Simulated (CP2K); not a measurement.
**C2H3Ge (SMILES [C]#[C][GeH3]): AM1**

What is the vertical doublet–quartet gap of C2H3Ge at AM1? 

The results are computed with CP2K 2026.2.

9 further runs of the same task are left out: 3 that didn't finish, 6 set aside as unsound or not needed.

### 1 The molecule

C2H3Ge has 6 atoms, charge 0, and is taken as a doublet. As SMILES, `[C]#[C][GeH3]`. The coordinates come from a PBE0-D4/def2-TZVP relaxation.

Bond lengths: C1–C2 1.211 Å, C2–Ge3 1.905 Å, Ge3–H4 1.532 Å, Ge3–H5 1.532 Å, Ge3–H6 1.532 Å. Angles: C1–C2–Ge3 180.0°, C2–Ge3–H4 108.1°, C2–Ge3–H5 108.1°, C2–Ge3–H6 108.1°, H4–Ge3–H5 110.8°, H4–Ge3–H6 110.8°, H5–Ge3–H6 110.8°.

### 2 A single-point energy at AM1

molecule.xyz reads:

```xyz
6

C      1.063000    -1.993700     1.127200
C      0.554800    -1.039400     0.581600
Ge    -0.244200     0.461100    -0.277700
H     -1.482100    -0.028100    -1.035900
H      0.783700     1.059700    -1.242900
H     -0.633000     1.476400     0.801400
```

run.inp reads:

```
&FORCE_EVAL
 METHOD Quickstep
 &DFT
  MULTIPLICITY 2
  LSD T
  &QS
   METHOD AM1
   EPS_DEFAULT 1.0E-10
   &SE
    &COULOMB
     CUTOFF [angstrom] 50
     RC_RANGE [angstrom] 0
    &END
    &EXCHANGE
     CUTOFF [angstrom] 50
     RC_RANGE [angstrom] 0
    &END
   &END
  &END
  &POISSON
   PERIODIC NONE
   POISSON_SOLVER ANALYTIC
  &END
  &SCF
   SCF_GUESS ATOMIC
   EPS_SCF 1.0E-07
   MAX_SCF 40
   &OT
    MINIMIZER CG
    PRECONDITIONER FULL_SINGLE_INVERSE
   &END
   &OUTER_SCF
    EPS_SCF 1.0E-07
    MAX_SCF 10
   &END
  &END
  &PRINT
   &MOMENTS
    PERIODIC F
    REFERENCE COM
    MAX_MOMENT 1
   &END
   &MO_CUBES
    NLUMO 3
    NHOMO -1
    WRITE_CUBE F
   &END
   &HIRSHFELD OFF
   &END
  &END
 &END
 &SUBSYS
  &CELL
   ABC 10.5 11.5 10.4
   PERIODIC NONE
  &END
  &TOPOLOGY
   COORD_FILE_NAME molecule.xyz
   COORD_FILE_FORMAT XYZ
   &CENTER_COORDINATES
   &END
  &END
 &END
&END

&GLOBAL
 PROJECT run
 RUN_TYPE ENERGY
 PRINT_LEVEL MEDIUM
&END
```

Run with:

```bash
$ OMP_NUM_THREADS=1 cp2k.psmp -i run.inp > run.out 2>&1
```

What it wrote (excerpt; [...] marks lines left out):

```text
CP2K| version string:                                       CP2K version 2026.2
[...]
 GLOBAL| Method name                                                        CP2K
[...]
 GLOBAL| Run type                                                         ENERGY
[...]
                             - Atoms:                                          6
[...]
                             - Spherical basis functions:                     15
[...]
 Number of electrons:                                                          8
[...]
     1 OT CG       0.80E-01    0.1     0.20546483       -11.1819928334 -1.12E+01
[...]
    20 OT CG       0.63E+00    0.1     0.00000006       -13.7127992998 -8.17E-13
  *** SCF run converged in    20 steps ***
  Core-core repulsion energy [eV]:                            526.11935253838612
  Core Hamiltonian energy [eV]:                              -553.99893143206339
  Two-electron integral energy [eV]:                         -690.52933320479087
  Electronic energy [eV]:                                    -899.26359803445882
  Total energy [eV]:                                         -373.14424549607259
  Atomic reference energy [eV]:                               380.00948853482180
  Heat of formation [kcal/mol]:                               158.31627801605646
[...]
 SE_DIPOLE| Moment [Debye]          0.72903279      -1.36895959       0.78397591
 SE_DIPOLE| Derivative [a.u.]       0.00000000       0.00000000       0.00000000
 *** WARNING in qs_scf_post_se.F:140 :: Printing of MO cube files not ***
 *** implemented for Semi-Empirical method.                           ***
 ENERGY| Total FORCE_EVAL ( QS ) energy [hartree]            -13.712799299847715
[...]
```

Wall time 5.1 s (1 thread of Intel Xeon at 2.70GHz, shared host); peak memory 0.25 GiB.

### 3 The quartet

molecule.xyz is that of step 2.

mol.inp reads:

```
&GLOBAL
    PROJECT mol
    RUN_TYPE ENERGY
    PRINT_LEVEL MEDIUM
&END

&FORCE_EVAL
    METHOD QS
    &DFT
        MULTIPLICITY 4
        UKS T
        &QS
            METHOD AM1
            EPS_DEFAULT 1.0E-10
            &SE
                &COULOMB
                    CUTOFF [angstrom] 50
                    RC_RANGE [angstrom] 0
                &END
                &EXCHANGE
                    CUTOFF [angstrom] 50
                    RC_RANGE [angstrom] 0
                &END
            &END
        &END
        &POISSON
            PERIODIC NONE
            POISSON_SOLVER ANALYTIC
        &END
        &SCF
            SCF_GUESS ATOMIC
            EPS_SCF 1.0E-07
            MAX_SCF 40
            &OT
                MINIMIZER CG
                PRECONDITIONER FULL_SINGLE_INVERSE
            &END
            &OUTER_SCF
                EPS_SCF 1.0E-07
                MAX_SCF 10
            &END
        &END
        # extra output
        &PRINT
            &MOMENTS
                PERIODIC F
                REFERENCE COM
                MAX_MOMENT 1
            &END
            &MO_CUBES
                NLUMO 3
                NHOMO -1
                WRITE_CUBE F
            &END
            &HIRSHFELD OFF
            &END
        &END
    &END
    &SUBSYS
        &CELL
            ABC 10.5 11.5 10.4
            PERIODIC NONE
        &END
        &TOPOLOGY
            COORD_FILE_NAME molecule.xyz
            COORD_FILE_FORMAT XYZ
            &CENTER_COORDINATES
            &END
        &END
    &END
&END
```

Run with:

```bash
$ OMP_NUM_THREADS=1 cp2k.psmp -i mol.inp > mol.out 2>&1
```

What it wrote (excerpt; [...] marks lines left out):

```text
CP2K| version string:                                       CP2K version 2026.2
[...]
 GLOBAL| Method name                                                        CP2K
[...]
 GLOBAL| Run type                                                         ENERGY
[...]
                             - Atoms:                                          6
[...]
                             - Spherical basis functions:                     15
[...]
 Number of electrons:                                                          9
[...]
     1 OT CG       0.80E-01    0.1     0.20429208       -11.2602718046 -1.13E+01
[...]
     2 OT CG       0.32E+00    0.0     0.00000008       -13.5882272069 -5.86E-11
  *** SCF run converged in     2 steps ***
  Core-core repulsion energy [eV]:                            526.11935253838612
  Core Hamiltonian energy [eV]:                              -549.73210092382988
  Two-electron integral energy [eV]:                         -692.28343614059531
  Electronic energy [eV]:                                    -895.87381899412753
  Total energy [eV]:                                         -369.75446645574141
  Atomic reference energy [eV]:                               380.00948853482180
  Heat of formation [kcal/mol]:                               236.48644590859004
[...]
 SE_DIPOLE| Moment [Debye]          0.75842602      -1.44372705       0.82687075
 SE_DIPOLE| Derivative [a.u.]       0.00000000       0.00000000       0.00000000
 *** WARNING in qs_scf_post_se.F:140 :: Printing of MO cube files not ***
 *** implemented for Semi-Empirical method.                           ***
 ENERGY| Total FORCE_EVAL ( QS ) energy [hartree]            -13.588227206851627
[...]
```

Run time: 7.8 s. Hardware: 1 thread of Intel Xeon at 2.70GHz, shared host; peak memory 0.25 GiB.

### 4 Outcome

Level: AM1.

```
                                        quantity           value
                           doublet: total energy    -13.71280 Eh
                          doublet: dipole moment          1.74 D
                      doublet: heat of formation  158.3 kcal/mol
                           quartet: total energy    -13.58823 Eh
                          quartet: dipole moment          1.83 D
                      quartet: heat of formation  236.5 kcal/mol
vertical energy of the quartet above the doublet        3.390 eV
```

What this shows: At this shape the quartet lies 3.39 eV (78 kcal/mol) above the doublet.
